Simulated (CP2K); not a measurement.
# B3H3O3 (SMILES B1OBOBO1): PM6

Aim: the energy change on altering one bond length of B3H3O3 at PM6, from 2 runs. 

The results are computed with CP2K 2026.2.

4 further runs of the same task are left out: 3 that didn't finish, 1 set aside as unsound or not needed.

## 1. Starting point

The species is B3H3O3 (9 atoms), meant as a singlet with charge 0. As SMILES, `B1OBOBO1`. Geometry: relaxed at PBE0-D4/def2-TZVP. This is one conformer, not always the lowest.

Bond lengths: B1–O2 1.372 Å, O2–B3 1.372 Å, B3–O4 1.372 Å, O4–B5 1.372 Å, B1–O6 1.372 Å, B5–O6 1.372 Å, B1–H7 1.190 Å, B3–H8 1.190 Å, B5–H9 1.190 Å. Some angles: B1–O2–B3 120.3°, O2–B1–O6 119.7°, O2–B3–O4 119.7°, B3–O4–B5 120.3°, O4–B5–O6 119.7°, B1–O6–B5 120.3°, O2–B1–H7 120.2°, O6–B1–H7 120.2°, O2–B3–H8 120.2°, O4–B3–H8 120.2°.

## 2. A single-point energy at PM6

The input, calc.inp:

```
&FORCE_EVAL
  METHOD Quickstep
  &DFT
    &QS
      METHOD PM6
      EPS_DEFAULT 1.0E-10
      &SE
        &COULOMB
          CUTOFF [angstrom] 50
          RC_RANGE [angstrom] 0
        &END COULOMB
        &EXCHANGE
          CUTOFF [angstrom] 50
          RC_RANGE [angstrom] 0
        &END EXCHANGE
      &END SE
    &END QS
    # no periodic images
    &POISSON
      PERIODIC NONE
      POISSON_SOLVER ANALYTIC
    &END POISSON
    &SCF
      SCF_GUESS ATOMIC
      EPS_SCF 1.0E-06
      MAX_SCF 80
      &DIAGONALIZATION
        ALGORITHM STANDARD
      &END DIAGONALIZATION
      &MIXING
        METHOD DIRECT_P_MIXING
        ALPHA 0.4
      &END MIXING
    &END SCF
    &PRINT
      &MOMENTS
        PERIODIC F
        REFERENCE COM
        MAX_MOMENT 1
      &END MOMENTS
      &MO ON
        ENERGIES T
        OCCUPATION_NUMBERS T
        NDIGITS 6
        &EACH
          QS_SCF 0
        &END EACH
        ADD_LAST NUMERIC
      &END MO
      &HIRSHFELD OFF
      &END HIRSHFELD
    &END PRINT
  &END DFT
  # structure
  &SUBSYS
    &CELL
      ABC 11.7 12.2 10
      PERIODIC NONE
    &END CELL
    &COORD
      B      1.301600     0.115800    -0.424700
      O      0.612800    -1.053500    -0.624800
      B     -0.686900    -1.172700    -0.202300
      O     -1.297400    -0.115400     0.423200
      B     -0.614800     1.056900     0.626900
      O      0.684600     1.168900     0.201600
      H      2.429300     0.216200    -0.792600
      H     -1.281900    -2.188700    -0.377500
      H     -1.147300     1.972500     1.170100
    &END COORD
    &TOPOLOGY
      &CENTER_COORDINATES
      &END CENTER_COORDINATES
    &END TOPOLOGY
  &END SUBSYS
&END FORCE_EVAL

&GLOBAL
  PROJECT_NAME calc
  RUN_TYPE ENERGY
  PRINT_LEVEL MEDIUM
&END GLOBAL
```

Started as:

```sh
$ OMP_NUM_THREADS=1 cp2k.psmp calc.inp > calc.out
```

The log of the run:

```text
CP2K| version string:                                       CP2K version 2026.2
[...]
 GLOBAL| Method name                                                        CP2K
[...]
 GLOBAL| Run type                                                         ENERGY
[...]
                             - Atoms:                                          9
[...]
                             - Spherical basis functions:                     27
[...]
 Number of electrons:                                                         30
[...]
     1 P_Mix/Diag. 0.40E+00    0.0     0.75637454       -32.9137940415 -3.29E+01
[...]
    16 DIIS/Diag.  0.79E-07    0.0     0.00000016       -40.0015818354 -4.83E-11
  *** SCF run converged in    16 steps ***
  Core-core repulsion energy [eV]:                           2194.83655800396900
  Core Hamiltonian energy [eV]:                             -1799.62448766290481
  Two-electron integral energy [eV]:                        -2967.42093706909736
  Electronic energy [eV]:                                   -3283.33495619745372
  Total energy [eV]:                                        -1088.49839819348472
  Atomic reference energy [eV]:                              1075.91234201668544
  Heat of formation [kcal/mol]:                              -290.24137347581922
[...]
 SE_DIPOLE| Moment [Debye]          0.00047108       0.00040140       0.00039536
 SE_DIPOLE| Derivative [a.u.]       0.00000000       0.00000000       0.00000000
 ENERGY| Total FORCE_EVAL ( QS ) energy [hartree]            -40.001581835435488
[...]
```

Wall time 1.4 s (1 thread of Intel Xeon at 2.70GHz, shared host); peak memory 0.28 GiB.

## 3. The distorted shape at the same level

The input, calc.inp:

```
&global
  project calc
  run_type ENERGY
  print_level MEDIUM
&end global

&force_eval
  method QUICKSTEP
  &dft
    &qs
      method PM6
      eps_default 1.0E-10
      &se
        &coulomb
          cutoff [angstrom] 50
          rc_range [angstrom] 0
        &end coulomb
        &exchange
          cutoff [angstrom] 50
          rc_range [angstrom] 0
        &end exchange
      &end se
    &end qs
    &poisson
      periodic NONE
      poisson_solver ANALYTIC
    &end poisson
    &scf
      scf_guess ATOMIC
      eps_scf 1.0E-06
      max_scf 80
      &diagonalization
        algorithm STANDARD
      &end diagonalization
      &mixing
        method DIRECT_P_MIXING
        alpha 0.4
      &end mixing
    &end scf
    &print
      &moments
        periodic F
        reference COM
        max_moment 1
      &end moments
      &mo ON
        energies T
        occupation_numbers T
        ndigits 6
        &each
          qs_scf 0
        &end each
        add_last NUMERIC
      &end mo
      &hirshfeld OFF
      &end hirshfeld
    &end print
  &end dft
  &subsys
    &cell
      abc 11.8 12.6 10.2
      periodic NONE
    &end cell
    &coord
      B      1.567835    -0.341975    -0.696285
      O      0.879035    -1.511275    -0.896385
      B     -0.420665    -1.630475    -0.473885
      O     -1.031165    -0.573175     0.151615
      B     -0.348565     0.599125     0.355315
      O      0.950835     0.711125    -0.069985
      H      2.695535    -0.241575    -1.064185
      H     -1.015665    -2.646475    -0.649085
      H     -1.147300     1.972500     1.170100
    &end coord
    &topology
      &center_coordinates
      &end center_coordinates
    &end topology
  &end subsys
&end force_eval
```

Started as:

```sh
$ OMP_NUM_THREADS=1 cp2k.psmp -i calc.inp > calc.out 2>&1
```

The log of the run:

```text
CP2K| version string:                                       CP2K version 2026.2
[...]
 GLOBAL| Method name                                                        CP2K
[...]
 GLOBAL| Run type                                                         ENERGY
[...]
                             - Atoms:                                          9
[...]
                             - Spherical basis functions:                     27
[...]
 Number of electrons:                                                         30
[...]
     1 P_Mix/Diag. 0.40E+00    0.0     0.75542684       -33.0004095792 -3.30E+01
[...]
    16 DIIS/Diag.  0.18E-06    0.0     0.00000046       -39.9058683406 -8.96E-11
  *** SCF run converged in    16 steps ***
  Core-core repulsion energy [eV]:                           2170.73724708124428
  Core Hamiltonian energy [eV]:                             -1795.66992004180656
  Two-electron integral energy [eV]:                        -2921.92245717015248
  Electronic energy [eV]:                                   -3256.63114862688326
  Total energy [eV]:                                        -1085.89390154563853
  Atomic reference energy [eV]:                              1075.91234201668544
  Heat of formation [kcal/mol]:                              -230.18024919150903
[...]
 SE_DIPOLE| Moment [Debye]          0.25972271      -0.44539634      -0.26409190
 SE_DIPOLE| Derivative [a.u.]       0.00000000       0.00000000       0.00000000
 ENERGY| Total FORCE_EVAL ( QS ) energy [hartree]            -39.905868340613772
[...]
```

It took 1.4 s on 1 thread of Intel Xeon at 2.70GHz, shared host; peak memory 0.28 GiB.

## 4. Outcome

At PM6:

```
                                                         quantity            value
                                        first shape: total energy     -40.00158 Eh
                                       first shape: dipole moment           0.00 D
                                         first shape: HOMO energy        -11.69 eV
                                   first shape: heat of formation  -290.2 kcal/mol
                                    distorted shape: total energy     -39.90587 Eh
                                   distorted shape: dipole moment           0.58 D
                                     distorted shape: HOMO energy        -10.06 eV
                               distorted shape: heat of formation  -230.2 kcal/mol
energy change with the B5–H9 bond stretched from 1.190 to 1.786 Å         2.604 eV
```

In words: With the B5–H9 bond stretched from 1.190 to 1.786 Å the energy rises by 2.60 eV (60 kcal/mol). The first shape isn't relaxed at this level, so the change isn't measured from a minimum.
